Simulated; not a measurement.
# Filling a parabolic well with ω = 0.188 hartree*: electrons 11 to 14

Aim: add electrons one at a time to a parabolic well with ω = 0.188 hartree*, try the lowest free levels for each, keep the configuration of least energy, and see where shells close.

Program: a radial solver, version 2. Model: non-relativistic spin-polarised Kohn-Sham, LDA (Slater exchange, Perdew-Wang correlation), spherically averaged shells. All values are calculated.

## Step 1: The system

```
well                     : a parabolic well with ω = 0.188 hartree*
functional               : LDA (Slater exchange, Perdew-Wang correlation)
levels                   : named by radial order: 1s, 1p, 1d, 2s, 1f and so on
units                    : effective atomic units, hartree* and bohr*
configuration carried in : 1s2 1p6 1d(up 2, down 0) (N = 10, energy 13.284574)
```

Each count now gets its runs.

## Step 2: 11 electrons

Next run: add 1d up. The run's settings:

```ini
kind = parabolic
xc = PW
omega = 0.188  # hartree
z = 0  # e
electrons = 11
background = 0  # e
configuration = 1s2 1p6 1d(up 3, down 0)
```

Command:

```bash
python run_model.py task.json out
```

task.json names the series; the program runs every candidate in turn, and a move starts from the lowest state found so far. In the records, mag is the spin moment and err the last SCF error; their hartree and bohr are effective units.

The program writes no log. Results of the run, from its result record (rounded, main fields):

```text
{
  "status": "converged",
  "energy_total [hartree]": 15.6018349,
  "energy_kinetic [hartree]": 1.322201,
  "energy_external [hartree]": 5.701445,
  "energy_hartree [hartree]": 10.46874,
  "energy_xc [hartree]": -1.890554,
  "energy_background [hartree]": 0.0,
  "orbitals [level, occupation, hartree, mean radius in bohr]": [
    ["1s up", 1, 2.23433, 4.41146],
    ["1p up", 3, 2.30081, 5.20611],
    ["1d up", 3, 2.38523, 5.77115],
    ["1s down", 1, 2.24934, 4.29184],
    ["1p down", 3, 2.31957, 5.17195]
  ],
  "r2_mean [bohr^2]": 29.32963,
  "mag [bohr magneton]": 3,
  "err": 1.9e-09
}
```

Next run: add 1d down. Changed: configuration = 1s2 1p6 1d(up 2, down 1).

Result:

```text
{
  "status": "converged",
  "energy_total [hartree]": 15.6149927,
  "energy_kinetic [hartree]": 1.320127,
  "energy_external [hartree]": 5.70677,
  "energy_hartree [hartree]": 10.46432,
  "energy_xc [hartree]": -1.876226,
  "energy_background [hartree]": 0.0,
  "orbitals [level, occupation, hartree, mean radius in bohr]": [
    ["1s up", 1, 2.23844, 4.37474],
    ["1p up", 3, 2.30605, 5.19576],
    ["1d up", 2, 2.39081, 5.77324],
    ["1s down", 1, 2.2434, 4.33601],
    ["1p down", 3, 2.31223, 5.18509],
    ["1d down", 1, 2.39734, 5.77614]
  ],
  "r2_mean [bohr^2]": 29.35702,
  "mag [bohr magneton]": 1,
  "err": 9.1e-10
}
```

Next run: add 2s up. Changed: configuration = 1s2 1p6 1d(up 2, down 0) 2s(up 1, down 0).

Result:

```text
{
  "status": "converged",
  "energy_total [hartree]": 15.645091,
  "energy_kinetic [hartree]": 1.329458,
  "energy_external [hartree]": 5.717843,
  "energy_hartree [hartree]": 10.47087,
  "energy_xc [hartree]": -1.873085,
  "energy_background [hartree]": 0.0,
  "orbitals [level, occupation, hartree, mean radius in bohr]": [
    ["1s up", 1, 2.23672, 4.47152],
    ["1p up", 3, 2.30139, 5.25017],
    ["1d up", 2, 2.38438, 5.80133],
    ["2s up", 1, 2.42937, 4.71182],
    ["1s down", 1, 2.25639, 4.55531],
    ["1p down", 3, 2.31862, 5.26289]
  ],
  "r2_mean [bohr^2]": 29.41398,
  "mag [bohr magneton]": 3,
  "err": 1.6e-09
}
```

Next run: move 1d up to 1d down: the same state as a run above.

| candidate | configuration | above the lowest (hartree*) |
| --- | --- | --- |
| add 1d up | 1s2 1p6 1d(up 3, down 0) | lowest |
| add 1d down | 1s2 1p6 1d(up 2, down 1) | 0.0132 |
| add 2s up | 1s2 1p6 1d(up 2, down 0) 2s(up 1, down 0) | 0.0433 |
| move 1d up to 1d down | 1s2 1p6 1d(up 2, down 1) | 0.0132 |

The series goes on from 1s2 1p6 1d(up 3, down 0).

## Step 3: Electron number 12

Next run: add 1d up. The run's settings:

```ini
kind = parabolic
xc = PW
omega = 0.188  # hartree
z = 0  # e
electrons = 12
background = 0  # e
configuration = 1s2 1p6 1d(up 4, down 0)
```

The program writes no log. Results of the run, from its result record (rounded, main fields):

```text
{
  "status": "converged",
  "energy_total [hartree]": 18.0542545,
  "energy_kinetic [hartree]": 1.448854,
  "energy_external [hartree]": 6.565803,
  "energy_hartree [hartree]": 12.11771,
  "energy_xc [hartree]": -2.078116,
  "energy_background [hartree]": 0.0,
  "orbitals [level, occupation, hartree, mean radius in bohr]": [
    ["1s up", 1, 2.37457, 4.50853],
    ["1p up", 3, 2.43819, 5.31338],
    ["1d up", 4, 2.51923, 5.87959],
    ["1s down", 1, 2.39328, 4.35123],
    ["1p down", 3, 2.46157, 5.2707]
  ],
  "r2_mean [bohr^2]": 30.96142,
  "mag [bohr magneton]": 4,
  "err": 1.2e-09
}
```

Next run: add 1d down. Changed: configuration = 1s2 1p6 1d(up 3, down 1).

Result:

```text
{
  "status": "converged",
  "energy_total [hartree]": 18.0726236,
  "energy_kinetic [hartree]": 1.446059,
  "energy_external [hartree]": 6.573251,
  "energy_hartree [hartree]": 12.11147,
  "energy_xc [hartree]": -2.058152,
  "energy_background [hartree]": 0.0,
  "orbitals [level, occupation, hartree, mean radius in bohr]": [
    ["1s up", 1, 2.3781, 4.47303],
    ["1p up", 3, 2.44275, 5.30364],
    ["1d up", 3, 2.52409, 5.8815],
    ["1s down", 1, 2.38737, 4.39688],
    ["1p down", 3, 2.45428, 5.28377],
    ["1d down", 1, 2.53623, 5.88789]
  ],
  "r2_mean [bohr^2]": 30.99654,
  "mag [bohr magneton]": 2,
  "err": 1.1e-09
}
```

Next run: add 2s up. Changed: configuration = 1s2 1p6 1d(up 3, down 0) 2s(up 1, down 0).

Result:

```text
{
  "status": "converged",
  "energy_total [hartree]": 18.0965724,
  "energy_kinetic [hartree]": 1.456463,
  "energy_external [hartree]": 6.582144,
  "energy_hartree [hartree]": 12.1164,
  "energy_xc [hartree]": -2.058436,
  "energy_background [hartree]": 0.0,
  "orbitals [level, occupation, hartree, mean radius in bohr]": [
    ["1s up", 1, 2.37663, 4.571],
    ["1p up", 3, 2.43849, 5.35682],
    ["1d up", 3, 2.5182, 5.9077],
    ["2s up", 1, 2.56237, 4.76159],
    ["1s down", 1, 2.4004, 4.6321],
    ["1p down", 3, 2.4606, 5.3652]
  ],
  "r2_mean [bohr^2]": 31.03848,
  "mag [bohr magneton]": 4,
  "err": 1.3e-09
}
```

Next run: move 1d up to 1d down: the same state as a run above.

| candidate | configuration | above the lowest (hartree*) |
| --- | --- | --- |
| add 1d up | 1s2 1p6 1d(up 4, down 0) | lowest |
| add 1d down | 1s2 1p6 1d(up 3, down 1) | 0.0184 |
| add 2s up | 1s2 1p6 1d(up 3, down 0) 2s(up 1, down 0) | 0.0423 |
| move 1d up to 1d down | 1s2 1p6 1d(up 3, down 1) | 0.0184 |

Kept: 1s2 1p6 1d(up 4, down 0).

From the same record, its empty bound levels (hartree) and its density (bohr, e/bohr³):

```text
empty: [["2s up", 2.5613], ["1f up", 2.6143], ["2p up", 2.6704], ["1d down", 2.5439], ["2s down", 2.5741], ["1f down", 2.6386], ["2p down", 2.6847]]
r: [0.2226, 0.7819, 1.341, 1.9, 2.46, 3.019, 3.578, 4.138, 4.697, 5.256, 5.815, 6.375, 6.934, 7.493, 8.053, 8.612, 9.171, 9.73, 10.29, 10.85]
n: [0.004573, 0.00493, 0.005651, 0.006654, 0.007814, 0.008943, 0.009813, 0.01018, 0.009843, 0.008738, 0.007013, 0.005012, 0.003152, 0.001729, 0.0008209, 0.0003376, 0.0001202, 3.708e-05, 9.898e-06, 2.301e-06]
```

## Step 4: 13 electrons

Next run: add 1d up. The run's settings:

```ini
kind = parabolic
xc = PW
omega = 0.188  # hartree
z = 0  # e
electrons = 13
background = 0  # e
configuration = 1s2 1p6 1d(up 5, down 0)
```

The program writes no log. Results of the run, from its result record (rounded, main fields):

```text
{
  "status": "converged",
  "energy_total [hartree]": 20.6395251,
  "energy_kinetic [hartree]": 1.568343,
  "energy_external [hartree]": 7.47191,
  "energy_hartree [hartree]": 13.86794,
  "energy_xc [hartree]": -2.268665,
  "energy_background [hartree]": 0.0,
  "orbitals [level, occupation, hartree, mean radius in bohr]": [
    ["1s up", 1, 2.51187, 4.60025],
    ["1p up", 3, 2.57298, 5.4167],
    ["1d up", 5, 2.65094, 5.98482],
    ["1s down", 1, 2.53382, 4.40503],
    ["1p down", 3, 2.60041, 5.36608]
  ],
  "r2_mean [bohr^2]": 32.5239,
  "mag [bohr magneton]": 5,
  "err": 1e-10
}
```

Next run: add 1d down. Changed: configuration = 1s2 1p6 1d(up 4, down 1).

Result:

```text
{
  "status": "converged",
  "energy_total [hartree]": 20.6624611,
  "energy_kinetic [hartree]": 1.564968,
  "energy_external [hartree]": 7.481231,
  "energy_hartree [hartree]": 13.86004,
  "energy_xc [hartree]": -2.243776,
  "energy_background [hartree]": 0.0,
  "orbitals [level, occupation, hartree, mean radius in bohr]": [
    ["1s up", 1, 2.51494, 4.56557],
    ["1p up", 3, 2.57699, 5.40732],
    ["1d up", 4, 2.65522, 5.98647],
    ["1s down", 1, 2.52798, 4.45221],
    ["1p down", 3, 2.5932, 5.37906],
    ["1d down", 1, 2.67227, 5.99665]
  ],
  "r2_mean [bohr^2]": 32.56447,
  "mag [bohr magneton]": 3,
  "err": 6.2e-11
}
```

Next run: add 2s up. Changed: configuration = 1s2 1p6 1d(up 4, down 0) 2s(up 1, down 0).

Result:

```text
{
  "status": "converged",
  "energy_total [hartree]": 20.680747,
  "energy_kinetic [hartree]": 1.576299,
  "energy_external [hartree]": 7.488126,
  "energy_hartree [hartree]": 13.86344,
  "energy_xc [hartree]": -2.247116,
  "energy_background [hartree]": 0.0,
  "orbitals [level, occupation, hartree, mean radius in bohr]": [
    ["1s up", 1, 2.51368, 4.6649],
    ["1p up", 3, 2.57305, 5.45959],
    ["1d up", 4, 2.64978, 6.01114],
    ["2s up", 1, 2.69294, 4.81097],
    ["1s down", 1, 2.54105, 4.70391],
    ["1p down", 3, 2.59944, 5.46417]
  ],
  "r2_mean [bohr^2]": 32.59448,
  "mag [bohr magneton]": 5,
  "err": 6.3e-10
}
```

Next run: move 1d up to 1d down: the same state as a run above.

| candidate | configuration | above the lowest (hartree*) |
| --- | --- | --- |
| add 1d up | 1s2 1p6 1d(up 5, down 0) | lowest |
| add 1d down | 1s2 1p6 1d(up 4, down 1) | 0.0229 |
| add 2s up | 1s2 1p6 1d(up 4, down 0) 2s(up 1, down 0) | 0.0412 |
| move 1d up to 1d down | 1s2 1p6 1d(up 4, down 1) | 0.0229 |

Kept: 1s2 1p6 1d(up 5, down 0).

## Step 5: 14 electrons

Next run: add 1d down. The run's settings:

```ini
kind = parabolic
xc = PW
omega = 0.188  # hartree
z = 0  # e
electrons = 14
background = 0  # e
configuration = 1s2 1p6 1d(up 5, down 1)
```

The program writes no log. Results of the run, from its result record (rounded, main fields):

```text
{
  "status": "converged",
  "energy_total [hartree]": 23.3823653,
  "energy_kinetic [hartree]": 1.677566,
  "energy_external [hartree]": 8.430277,
  "energy_hartree [hartree]": 15.70691,
  "energy_xc [hartree]": -2.432387,
  "energy_background [hartree]": 0.0,
  "orbitals [level, occupation, hartree, mean radius in bohr]": [
    ["1s up", 1, 2.6491, 4.65302],
    ["1p up", 3, 2.70882, 5.50734],
    ["1d up", 5, 2.78423, 6.08853],
    ["1s down", 1, 2.66546, 4.50199],
    ["1p down", 3, 2.72921, 5.47113],
    ["1d down", 1, 2.80562, 6.10262]
  ],
  "r2_mean [bohr^2]": 34.07439,
  "mag [bohr magneton]": 4,
  "err": 8e-11
}
```

Next run: add 2s up. Changed: configuration = 1s2 1p6 1d(up 5, down 0) 2s(up 1, down 0).

Result:

```text
{
  "status": "converged",
  "energy_total [hartree]": 23.3953945,
  "energy_kinetic [hartree]": 1.689693,
  "energy_external [hartree]": 8.435321,
  "energy_hartree [hartree]": 15.70888,
  "energy_xc [hartree]": -2.438496,
  "energy_background [hartree]": 0.0,
  "orbitals [level, occupation, hartree, mean radius in bohr]": [
    ["1s up", 1, 2.648, 4.75374],
    ["1p up", 3, 2.70517, 5.55887],
    ["1d up", 5, 2.77916, 6.11189],
    ["2s up", 1, 2.82117, 4.85987],
    ["1s down", 1, 2.67856, 4.7708],
    ["1p down", 3, 2.73535, 5.56]
  ],
  "r2_mean [bohr^2]": 34.09478,
  "mag [bohr magneton]": 6,
  "err": 1.1e-09
}
```

Next run: add 2s down. Changed: configuration = 1s2 1p6 1d(up 5, down 0) 2s(up 0, down 1).

Result:

```text
{
  "status": "converged",
  "energy_total [hartree]": 23.4094273,
  "energy_kinetic [hartree]": 1.691505,
  "energy_external [hartree]": 8.442196,
  "energy_hartree [hartree]": 15.70177,
  "energy_xc [hartree]": -2.426046,
  "energy_background [hartree]": 0.0,
  "orbitals [level, occupation, hartree, mean radius in bohr]": [
    ["1s up", 1, 2.65463, 4.91266],
    ["1p up", 3, 2.70794, 5.58935],
    ["1d up", 5, 2.78111, 6.11157],
    ["1s down", 1, 2.66853, 4.57245],
    ["1p down", 3, 2.73034, 5.51928],
    ["2s down", 1, 2.83421, 4.96689]
  ],
  "r2_mean [bohr^2]": 34.12257,
  "mag [bohr magneton]": 4,
  "err": 1.2e-09
}
```

Next run: move 1d down to 2s up: the same state as a run above.

Next run: move 1d down to 2s down: the same state as a run above.

Next run: move 1d up to 1d down. Changed: configuration = 1s2 1p6 1d(up 4, down 2).

Result:

```text
{
  "status": "converged",
  "energy_total [hartree]": 23.3983091,
  "energy_kinetic [hartree]": 1.675298,
  "energy_external [hartree]": 8.43676,
  "energy_hartree [hartree]": 15.70136,
  "energy_xc [hartree]": -2.41511,
  "energy_background [hartree]": 0.0,
  "orbitals [level, occupation, hartree, mean radius in bohr]": [
    ["1s up", 1, 2.65233, 4.6184],
    ["1p up", 3, 2.71295, 5.49865],
    ["1d up", 4, 2.78861, 6.09088],
    ["1s down", 1, 2.66045, 4.54471],
    ["1p down", 3, 2.72304, 5.48155],
    ["1d down", 2, 2.79917, 6.09837]
  ],
  "r2_mean [bohr^2]": 34.10059,
  "mag [bohr magneton]": 2,
  "err": 4.8e-11
}
```

| candidate | configuration | above the lowest (hartree*) |
| --- | --- | --- |
| add 1d down | 1s2 1p6 1d(up 5, down 1) | lowest |
| add 2s up | 1s2 1p6 1d(up 5, down 0) 2s(up 1, down 0) | 0.0130 |
| add 2s down | 1s2 1p6 1d(up 5, down 0) 2s(up 0, down 1) | 0.0271 |
| move 1d down to 2s up | 1s2 1p6 1d(up 5, down 0) 2s(up 1, down 0) | 0.0130 |
| move 1d down to 2s down | 1s2 1p6 1d(up 5, down 0) 2s(up 0, down 1) | 0.0271 |
| move 1d up to 1d down | 1s2 1p6 1d(up 4, down 2) | 0.0159 |

The series goes on from 1s2 1p6 1d(up 5, down 1).

## Step 6: The series side by side

| N | configuration | unpaired | chemical potential (hartree*) | addition energy (hartree*) | rms radius (bohr*) |
| --- | --- | --- | --- | --- | --- |
| 11 | 1s2 1p6 1d(up 3, down 0) | 3 | 2.317 | 0.135 | 5.42 |
| 12 | 1s2 1p6 1d(up 4, down 0) | 4 | 2.452 | 0.133 | 5.56 |
| 13 | 1s2 1p6 1d(up 5, down 0) | 5 | 2.585 | 0.158 | 5.70 |
| 14 | 1s2 1p6 1d(up 5, down 1) | 4 | 2.743 | - | 5.84 |

Chemical potential E(N) - E(N-1); addition energy E(N+1) + E(N-1) - 2E(N).

Density of N = 14:

r (bohr*), 1000 × density and a bar:
```
     0.23       4.32 #############
     1.11       4.92 ##############
     1.99       6.25 ##################
     2.87       8.03 ########################
     3.75       9.64 ############################
     4.63      10.22 ##############################
     5.51       9.03 ###########################
     6.39       6.27 ##################
     7.27       3.24 ##########
     8.15       1.19 ###
     9.03       0.31 #
     9.91       0.06 
    10.79       0.01 
    11.67       0.00
```

## Step 7: What came out

| quantity | value |
| --- | --- |
| closed shells at N | none in this range |
| largest addition energy | 0.158 hartree* at N = 13 (of N = 11 to 13) |
| most unpaired electrons | 5 at N = 13 |
| configuration at N = 14 | 1s2 1p6 1d(up 5, down 1) |

In words: No shell closes in this range; the second difference peaks at N = 13, where a shell is half full. Up to 5 electrons are unpaired (N = 13), since exchange favours parallel spins. The model keeps every shell spherical, so real clusters and dots, which can deform, may order levels otherwise.
